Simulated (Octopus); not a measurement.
# ZrO2 (zirconia): a chain of runs, part 3 of 4

Octopus 16.4.

**4. Energy and forces at PZ81 LDA (scalar, in the pseudopotentials, hscv_pbe potentials, box margin 6 angstrom, extra states 0, grid spacing 0.15 angstrom, mix field default) (run 7)**

geometry.xyz

```xyz
3

O      0.654500     1.252500     0.388367
Zr     0.348500    -0.481700     0.351767
O     -1.003000    -0.770800    -0.740133
```

On the command line:

```
$ OMP_NUM_THREADS=1 octopus > gs.log
```

What it wrote:

```text
Version                : 16.4
************************** Calculation Mode **************************
Input: [CalculationMode = gs]
Input: [SpinComponents = unpolarized]
******************************* Space ********************************
Octopus will run in 3 dimension(s).
Octopus will treat the system as periodic in 0 dimension(s).
Input: [AllElectronType = no]
Input: [PseudopotentialSet = hscv_pbe]
Reading Coordinates from geometry.xyz
****************************** Species *******************************
  Species 'O'
    type             : pseudopotential
    file format      : QSO
    valence charge   : 6.0
    atomic number    :   8
    form on file     : semilocal
    orbital origin   : from file
    lmax             : 1
    llocal           : 1
    projectors per l : 1
    total projectors : 1
    application form : kleinman-bylander
    orbitals         :  4
    bound orbitals   :  4
  Species 'Zr'
    type             : pseudopotential
    file format      : QSO
    valence charge   : 10.0
    atomic number    :  40
    form on file     : semilocal
    orbital origin   : from file
    lmax             : 2
    llocal           : 0
    projectors per l : 1
    total projectors : 2
    application form : kleinman-bylander
    orbitals         :  9
    bound orbitals   :  9
***************************** Symmetries *****************************
Symmetry elements : (C2) 2*(sigma)
Symmetry group    : C2v
Input: [CurvMethod = curv_affine]
Input: [DerivativesStencil = stencil_star]
Input: [SmearingFunction = semiconducting]
Input: [SymmetrizeDensity = no]
******************************* States *******************************
Total electronic charge  =       22.000
Number of states         =       11
States block-size        =        4
************************** Parallelization ***************************
Info: Octopus will run in *serial*
******************************** Grid ********************************
Simulation Box:
  Type = minimum
  Radius  [A] =   6.000
Main mesh:
  Spacing [A] = ( 0.150, 0.150, 0.150)    volume/point [A^3] =      0.00337
  # inner mesh =     378823
  # total mesh =     473532
  Grid Cutoff [eV] =  1671.245006    Grid Cutoff [Ry] =   122.834253
Input: [StatesPack = yes]
** Warning:
**   The XCFunctional that you selected does not match the one used
**   to generate the pseudopotentials.
Input: [StatesOrthogonalization = cholesky_serial]
**************************** Theory Level ****************************
Input: [TheoryLevel = kohn_sham]
Exchange-correlation:
  Exchange
    Slater exchange (LDA)
  Correlation
    Perdew & Zunger (Modified) (LDA)
****************************** Hartree *******************************
Input: [DressedOrbitals = no]
The chosen Poisson solver is 'interpolating scaling functions'
Input: [FilterPotentials = filter_TS]
Info: Pseudopotential for O
  Radii for localized parts:
    local part     =  1.4 A
    non-local part =  0.8 A
    orbitals       =  3.8 A
Info: Pseudopotential for Zr
  Radii for localized parts:
    local part     =  1.9 A
    non-local part =  1.5 A
    orbitals       =  6.3 A
Input: [RelativisticCorrection = non_relativistic]
Input: [DFTULevel = dft_u_none]
Input: [MagneticConstrain = 0]
****************** Approximate memory requirements *******************
Mesh
  global  :       3.6 MiB
  local   :      14.5 MiB
  total   :      18.1 MiB
States
  real    :      39.7 MiB (par_kpoints + par_states + par_domains)
  complex :      79.5 MiB (par_kpoints + par_states + par_domains)
Info: Generating external potential
      done.
Input: [InteractionTiming = timing_exact]
Info: Octopus initialization completed.
Info: Starting calculation mode.
Info: Allocating ground state wave-functions
      Block       1 contains       4 states:       1 -       4
      Block       2 contains       4 states:       5 -       8
      Block       3 contains       3 states:       9 -      11
Info: Ground-state allocation done.
**************************** Eigensolver *****************************
Input: [Eigensolver = cg]
Input: [Preconditioner = pre_filter]
Input: [PreconditionerFilterFactor = 0.5000]
Input: [SubspaceDiagonalization = standard]
Input: [MixField = potential] (what to mix during SCF cycles)
Input: [MixingScheme = broyden]
Info: Mixing uses    4 steps and restarts after   20 steps.
Input: [LCAOStart = lcao_states]
Input: [LCAOScaleFactor = 1.000]
Input: [LCAOMaximumOrbitalRadius = 10.58 A]
Info: Double-precision storage for     6 extra orbitals will be allocated.
Info: Unnormalized total charge =     21.999118
Info: Renormalized total charge =     22.000000
Info: Setting up Hamiltonian.
Info: Performing initial LCAO calculation with     17 orbitals.
Info: Getting Hamiltonian matrix elements.
Eigenvalues [eV]
 #st  Spin   Eigenvalue      Occupation
   1   --   -34.714912       2.000000
   2   --   -33.780332       2.000000
   3   --   -32.527496       2.000000
   4   --   -24.960703       2.000000
   5   --   -24.295599       2.000000
   6   --   -12.591645       2.000000
   7   --   -12.142077       2.000000
   8   --   -11.954554       2.000000
   9   --   -11.746789       2.000000
  10   --   -10.730631       2.000000
  11   --   -10.680718       2.000000
Info: Ground-state restart information will be written to 'restart/gs'.
Info: SCF using real wavefunctions.
Info: Starting SCF iteration.
*********************** SCF CYCLE ITER #    1 ************************
 etot  = -1.88734487E+03 abs_ev   =  5.16E+00 rel_ev   =  1.16E-02
 ediff =        6.94E+01 abs_dens =  4.74E+00 rel_dens =  2.16E-01
Converged eigenvectors: 0
#  State  Eigenvalue [eV]  Occupation    Error
      1      -34.815947    2.000000   ( 2.8E-02)
      2      -33.855749    2.000000   ( 2.7E-02)
      3      -32.541477    2.000000   ( 1.2E-02)
      4      -25.252329    2.000000   ( 6.0E-02)
      5      -24.545869    2.000000   ( 6.8E-02)
      6      -12.890873    2.000000   ( 5.8E-02)
      7      -12.355790    2.000000   ( 5.1E-02)
      8      -12.248514    2.000000   ( 6.1E-02)
      9      -11.888156    2.000000   ( 4.9E-02)
     10      -11.339478    2.000000   ( 8.5E-02)
     11      -10.968817    2.000000   ( 8.4E-02)
                                                                     ^
*********************** SCF CYCLE ITER #    2 ************************
 etot  = -1.74182697E+03 abs_ev   =  5.78E+01 rel_ev   =  1.49E-01
 ediff =        5.35E+00 abs_dens =  3.29E+00 rel_dens =  1.50E-01
Converged eigenvectors: 0
#  State  Eigenvalue [eV]  Occupation    Error
      1      -34.774644    2.000000   ( 4.3E-02)
      2      -34.313701    2.000000   ( 4.9E-02)
      3      -33.804725    2.000000   ( 1.0E-02)
      4      -21.083147    2.000000   ( 2.3E-02)
      5      -20.522860    2.000000   ( 3.1E-02)
      6       -9.362027    2.000000   ( 4.7E-02)
      7       -8.876710    2.000000   ( 6.3E-02)
      8       -8.746269    2.000000   ( 4.7E-02)
      9       -8.143341    2.000000   ( 3.8E-02)
     10       -7.634275    2.000000   ( 3.7E-02)
     11       -6.519062    2.000000   ( 2.5E-02)
                                                                     ^
[eigenvalue tables of the cycles between left out]
*********************** SCF CYCLE ITER #    3 ************************
 etot  = -1.72387421E+03 abs_ev   =  1.45E+01 rel_ev   =  3.90E-02
 ediff =        6.60E-01 abs_dens =  2.66E-01 rel_dens =  1.21E-02
*********************** SCF CYCLE ITER #    4 ************************
 etot  = -1.69983053E+03 abs_ev   =  2.46E+01 rel_ev   =  7.06E-02
 ediff =        8.84E-01 abs_dens =  7.40E-01 rel_dens =  3.36E-02
*********************** SCF CYCLE ITER #    5 ************************
 etot  = -1.69045668E+03 abs_ev   =  2.01E+00 rel_ev   =  5.79E-03
 ediff =        3.44E-01 abs_dens =  2.03E-01 rel_dens =  9.24E-03
*********************** SCF CYCLE ITER #    6 ************************
 etot  = -1.68950878E+03 abs_ev   =  2.06E+00 rel_ev   =  5.91E-03
 ediff =        3.48E-02 abs_dens =  2.32E-01 rel_dens =  1.06E-02
*********************** SCF CYCLE ITER #    7 ************************
 etot  = -1.69222989E+03 abs_ev   =  9.48E-01 rel_ev   =  2.71E-03
 ediff =        1.00E-01 abs_dens =  5.16E-02 rel_dens =  2.35E-03
*********************** SCF CYCLE ITER #    8 ************************
 etot  = -1.69166230E+03 abs_ev   =  6.71E-02 rel_ev   =  1.92E-04
 ediff =        2.09E-02 abs_dens =  6.19E-02 rel_dens =  2.81E-03
*********************** SCF CYCLE ITER #    9 ************************
 etot  = -1.69044220E+03 abs_ev   =  4.91E-01 rel_ev   =  1.41E-03
 ediff =        4.48E-02 abs_dens =  2.74E-02 rel_dens =  1.25E-03
*********************** SCF CYCLE ITER #   10 ************************
 etot  = -1.69049856E+03 abs_ev   =  1.68E-03 rel_ev   =  4.83E-06
 ediff =        2.07E-03 abs_dens =  5.76E-03 rel_dens =  2.62E-04
*********************** SCF CYCLE ITER #   11 ************************
 etot  = -1.69081874E+03 abs_ev   =  1.31E-01 rel_ev   =  3.75E-04
 ediff =        1.18E-02 abs_dens =  1.05E-02 rel_dens =  4.78E-04
*********************** SCF CYCLE ITER #   12 ************************
 etot  = -1.69070544E+03 abs_ev   =  2.62E-03 rel_ev   =  7.50E-06
 ediff =        4.16E-03 abs_dens =  6.50E-03 rel_dens =  2.96E-04
*********************** SCF CYCLE ITER #   13 ************************
 etot  = -1.69069856E+03 abs_ev   =  3.00E-02 rel_ev   =  8.60E-05
 ediff =        2.53E-04 abs_dens =  1.59E-03 rel_dens =  7.21E-05
*********************** SCF CYCLE ITER #   14 ************************
 etot  = -1.69074737E+03 abs_ev   =  8.31E-03 rel_ev   =  2.38E-05
 ediff =        1.79E-03 abs_dens =  2.68E-03 rel_dens =  1.22E-04
*********************** SCF CYCLE ITER #   15 ************************
 etot  = -1.69073678E+03 abs_ev   =  1.25E-03 rel_ev   =  3.57E-06
 ediff =        3.89E-04 abs_dens =  5.45E-04 rel_dens =  2.48E-05
*********************** SCF CYCLE ITER #   16 ************************
 etot  = -1.69071658E+03 abs_ev   =  3.21E-03 rel_ev   =  9.20E-06
 ediff =        7.42E-04 abs_dens =  1.05E-03 rel_dens =  4.79E-05
*********************** SCF CYCLE ITER #   17 ************************
 etot  = -1.69072989E+03 abs_ev   =  2.55E-03 rel_ev   =  7.29E-06
 ediff =        4.89E-04 abs_dens =  6.40E-04 rel_dens =  2.91E-05
*********************** SCF CYCLE ITER #   18 ************************
 etot  = -1.69072568E+03 abs_ev   =  9.04E-04 rel_ev   =  2.59E-06
 ediff =        1.55E-04 abs_dens =  2.01E-04 rel_dens =  9.15E-06
*********************** SCF CYCLE ITER #   19 ************************
 etot  = -1.69072341E+03 abs_ev   =  2.98E-04 rel_ev   =  8.53E-07
 ediff =        8.35E-05 abs_dens =  1.16E-04 rel_dens =  5.29E-06
*********************** SCF CYCLE ITER #   20 ************************
 etot  = -1.69072379E+03 abs_ev   =  5.11E-05 rel_ev   =  1.46E-07
 ediff =        1.38E-05 abs_dens =  2.02E-05 rel_dens =  9.18E-07
*********************** SCF CYCLE ITER #   21 ************************
 etot  = -1.69072421E+03 abs_ev   =  3.79E-05 rel_ev   =  1.09E-07
 ediff =        1.55E-05 abs_dens =  2.54E-05 rel_dens =  1.15E-06
*********************** SCF CYCLE ITER #   22 ************************
 etot  = -1.69072420E+03 abs_ev   =  2.81E-06 rel_ev   =  8.05E-09
 ediff =        3.96E-07 abs_dens =  2.92E-06 rel_dens =  1.33E-07
Converged eigenvectors: 0
#  State  Eigenvalue [eV]  Occupation    Error
      1      -31.560698    2.000000   ( 4.9E-07)
      2      -31.225218    2.000000   ( 4.3E-07)
      3      -31.148072    2.000000   ( 1.2E-07)
      4      -19.839365    2.000000   ( 8.1E-07)
      5      -19.187208    2.000000   ( 4.3E-07)
      6       -7.832635    2.000000   ( 3.0E-07)
      7       -7.562979    2.000000   ( 2.8E-07)
      8       -7.417922    2.000000   ( 8.1E-07)
      9       -7.038133    2.000000   ( 9.0E-07)
     10       -6.390690    2.000000   ( 3.8E-07)
     11       -5.381665    2.000000   ( 4.8E-07)
                                                                     ^
*********************** SCF CYCLE ITER #   23 ************************
 etot  = -1.69072415E+03 abs_ev   =  5.52E-07 rel_ev   =  1.58E-09
 ediff =        1.63E-06 abs_dens =  2.82E-06 rel_dens =  1.28E-07
Converged eigenvectors: 0
#  State  Eigenvalue [eV]  Occupation    Error
      1      -31.560700    2.000000   ( 3.9E-07)
      2      -31.225220    2.000000   ( 3.3E-07)
      3      -31.148075    2.000000   ( 1.0E-07)
      4      -19.839363    2.000000   ( 5.0E-07)
      5      -19.187207    2.000000   ( 3.3E-07)
      6       -7.832635    2.000000   ( 2.0E-07)
      7       -7.562978    2.000000   ( 1.7E-07)
      8       -7.417921    2.000000   ( 5.0E-07)
      9       -7.038132    2.000000   ( 5.3E-07)
     10       -6.390689    2.000000   ( 2.6E-07)
     11       -5.381663    2.000000   ( 2.7E-07)
                                                                     ^
Info: SCF converged in   23 iterations
** Warning:
**   Some of the states are not fully converged!
Info: Number of matrix-vector products:       3728
Octopus emitted 2 warnings.
```

Run time: 77 s. Hardware: 1 thread of Intel Xeon Platinum 8488C (Sapphire Rapids), shared host; peak memory 0.32 GiB.

(Part 3 of 4 ends here.)
